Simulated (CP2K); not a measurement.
# C2H9NSi (SMILES CN[SiH2]C): GFN1-xTB

Aim: the energy change on altering one bond length of C2H9NSi at GFN1-xTB, from 2 runs. 

The calculation is run with CP2K 2026.2.

7 further runs of the same task are left out: 7 set aside as unsound or not needed.

### 1 The system as given

The species is C2H9NSi (13 atoms), meant as a singlet with charge 0. As SMILES, `CN[SiH2]C`. The shape is that of a GFN2-xTB optimisation. This is one conformer, not always the lowest.

Bond lengths: C1–N2 1.442 Å, N2–Si3 1.719 Å, Si3–C4 1.892 Å, C1–H5 1.093 Å, C1–H6 1.088 Å, C1–H7 1.097 Å, N2–H8 1.009 Å, Si3–H9 1.468 Å, Si3–H10 1.477 Å, C4–H11 1.086 Å, C4–H12 1.085 Å, C4–H13 1.085 Å. Some angles: C1–N2–Si3 122.9°, N2–Si3–C4 106.0°, C1–N2–H8 111.6°, Si3–N2–H8 118.4°, N2–C1–H5 110.3°, N2–C1–H6 108.7°, N2–C1–H7 112.7°, N2–Si3–H9 106.1°, N2–Si3–H10 115.1°, C4–Si3–H9 112.1°.

### 2 The energy at GFN1-xTB

molecule.inp

```
&GLOBAL
    PROJECT_NAME molecule
    RUN_TYPE ENERGY
    PRINT_LEVEL MEDIUM
&END

&FORCE_EVAL
    METHOD QS
    &DFT
        &QS
            METHOD XTB
            EPS_DEFAULT 1.0E-10
            &XTB
                GFN_TYPE TBLITE
                &TBLITE
                    METHOD GFN1
                &END
                CHECK_ATOMIC_CHARGES F
            &END
        &END
        ! cluster boundary conditions
        &POISSON
            PERIODIC NONE
            POISSON_SOLVER ANALYTIC
        &END
        ! SCF settings
        &SCF
            SCF_GUESS ATOMIC
            EPS_SCF 1.0E-06
            MAX_SCF 150
            ADDED_MOS 8
            &DIAGONALIZATION
                ALGORITHM STANDARD
            &END
            &MIXING
                METHOD DIRECT_P_MIXING
                ALPHA 0.4
            &END
            &SMEAR ON
                METHOD FERMI_DIRAC
                ELECTRONIC_TEMPERATURE [K] 300
            &END
        &END
        &PRINT
            &MOMENTS
                PERIODIC F
                REFERENCE COM
                MAX_MOMENT 1
            &END
            &MO ON
                ENERGIES T
                OCCUPATION_NUMBERS T
                NDIGITS 6
                &EACH
                    QS_SCF 0
                &END
                ADD_LAST NUMERIC
            &END
            &HIRSHFELD OFF
            &END
        &END
    &END
    ! atoms, cell and kinds
    &SUBSYS
        ! box in angstrom
        &CELL
            ABC 15.9 16.9 15.4
            PERIODIC NONE
        &END
        &COORD
            C     -0.821290     1.858540    -0.672200
            N     -0.640320     0.454420    -0.399810
            Si     0.705840    -0.162120     0.473330
            C      0.467980    -2.038040     0.543050
            H     -1.879420     2.080960    -0.829560
            H     -0.469740     2.427560     0.185620
            H     -0.262570     2.193530    -1.554450
            H     -1.045760    -0.119540    -1.123800
            H      0.642300     0.452820     1.804780
            H      2.026200     0.136880    -0.116120
            H      0.509070    -2.490800    -0.443370
            H     -0.484100    -2.304190     0.991080
            H      1.251820    -2.490030     1.141440
        &END
        &TOPOLOGY
            &CENTER_COORDINATES
            &END
        &END
    &END
&END
```

Command:

```bash
$ OMP_NUM_THREADS=1 cp2k.psmp molecule.inp > molecule.out
```

Output:

```text
CP2K| version string:                                       CP2K version 2026.2
[...]
 GLOBAL| Method name                                                        CP2K
[...]
 GLOBAL| Run type                                                         ENERGY
[...]
                             - Atoms:                                         13
[...]
                             - Spherical basis functions:                     39
[...]
 Number of electrons:                                                         26
[...]
  *** SCF run converged in    13 steps ***
[...]
  Fermi energy:                                                -0.20536589579630
[...]
 TB_DIPOLE| Moment [Debye]         -0.49616416       0.13326354      -0.78961188
 TB_DIPOLE| Derivative [a.u.]       0.00000000       0.00000000       0.00000000
[...]
 ENERGY| Total FORCE_EVAL ( QS ) energy [hartree]            -14.165634217116459
[...]
```

It took 1.1 s on 1 thread of Intel Xeon Platinum 8488C (Sapphire Rapids), shared host; peak memory 0.19 GiB.

### 3 The distorted shape at the same level

mol.inp

```
&GLOBAL
  PROJECT mol
  RUN_TYPE ENERGY
  PRINT_LEVEL MEDIUM
&END GLOBAL

&FORCE_EVAL
  METHOD QS
  &DFT
    CHARGE 0
    MULTIPLICITY 1
    &QS
      METHOD XTB
      EPS_DEFAULT 1.0E-10
      &XTB
        GFN_TYPE TBLITE
        &TBLITE
          METHOD GFN1
        &END TBLITE
        CHECK_ATOMIC_CHARGES F
      &END XTB
    &END QS
    &POISSON
      PERIODIC NONE
      POISSON_SOLVER ANALYTIC
    &END POISSON
    &SCF
      SCF_GUESS ATOMIC
      EPS_SCF 1.0E-06
      MAX_SCF 150
      ADDED_MOS 8
      &DIAGONALIZATION
        ALGORITHM STANDARD
      &END DIAGONALIZATION
      &MIXING
        METHOD DIRECT_P_MIXING
        ALPHA 0.4
      &END MIXING
      &SMEAR ON
        METHOD FERMI_DIRAC
        ELECTRONIC_TEMPERATURE [K] 300
      &END SMEAR
    &END SCF
    &PRINT
      &MOMENTS
        PERIODIC F
        REFERENCE COM
        MAX_MOMENT 1
      &END MOMENTS
      &MO ON
        ENERGIES T
        OCCUPATION_NUMBERS T
        NDIGITS 6
        &EACH
          QS_SCF 0
        &END EACH
        ADD_LAST NUMERIC
      &END MO
      &HIRSHFELD OFF
      &END HIRSHFELD
    &END PRINT
  &END DFT
  &SUBSYS
    &CELL
      ABC [angstrom] 15.9 17.2 15.4
      PERIODIC NONE
    &END CELL
    &COORD
      C     -0.845943     2.130185    -0.080373
      N     -0.664973     0.726065     0.192017
      Si     0.681187     0.109525     1.065157
      C      0.443327    -1.766395     1.134877
      H     -1.904073     2.352605    -0.237733
      H     -0.494393     2.699205     0.777447
      H     -0.287223     2.465175    -0.962623
      H     -1.070413     0.152105    -0.531973
      H      0.617647     0.724465     2.396607
      H      2.001547     0.408525     0.475707
      H      0.509070    -2.490800    -0.443370
      H     -0.508753    -2.032545     1.582907
      H      1.227167    -2.218385     1.733267
    &END COORD
    &TOPOLOGY
      &CENTER_COORDINATES
      &END CENTER_COORDINATES
    &END TOPOLOGY
  &END SUBSYS
&END FORCE_EVAL
```

Command:

```bash
$ OMP_NUM_THREADS=1 cp2k.psmp mol.inp > mol.out
```

Output:

```text
CP2K| version string:                                       CP2K version 2026.2
[...]
 GLOBAL| Method name                                                        CP2K
[...]
 GLOBAL| Run type                                                         ENERGY
[...]
                             - Atoms:                                         13
[...]
                             - Spherical basis functions:                     39
[...]
 Number of electrons:                                                         26
[...]
  *** SCF run converged in    12 steps ***
[...]
  Fermi energy:                                                -0.29296990684219
[...]
 TB_DIPOLE| Moment [Debye]         -0.49877376       0.20025088      -0.51030035
 TB_DIPOLE| Derivative [a.u.]       0.00000000       0.00000000       0.00000000
[...]
 ENERGY| Total FORCE_EVAL ( QS ) energy [hartree]            -14.080194603661976
[...]
```

It took 1.3 s on 1 thread of Intel Xeon Platinum 8488C (Sapphire Rapids), shared host; peak memory 0.19 GiB.

### 4 Summary of results

At GFN1-xTB:

| quantity | value |
| --- | --- |
| first shape: total energy | -14.16563 Eh |
| first shape: dipole moment (from atomic charges alone) | 0.94 D |
| first shape: HOMO energy | -10.85 eV |
| first shape: LUMO energy | -4.69 eV |
| first shape: HOMO–LUMO gap | 6.16 eV |
| distorted shape: total energy | -14.08019 Eh |
| distorted shape: dipole moment (from atomic charges alone) | 0.74 D |
| distorted shape: HOMO energy | -10.83 eV |
| distorted shape: LUMO energy | -7.08 eV |
| distorted shape: HOMO–LUMO gap | 3.75 eV |
| energy change with the C4–H11 bond stretched from 1.086 to 1.738 Å | 2.325 eV |

What this shows: One bond (distorted shape) is far stretched, which a spin-restricted single reference describes badly. With the C4–H11 bond stretched from 1.086 to 1.738 Å the energy rises by 2.32 eV (54 kcal/mol). The first shape isn't relaxed at this level, so the change isn't measured from a minimum. A restricted reference can't describe the breaking bond well at this length. The dipole (first shape) comes from point charges on the atoms alone, without atomic dipoles, so it is partial. The dipole (distorted shape) comes from point charges on the atoms alone, without atomic dipoles, so it is partial.
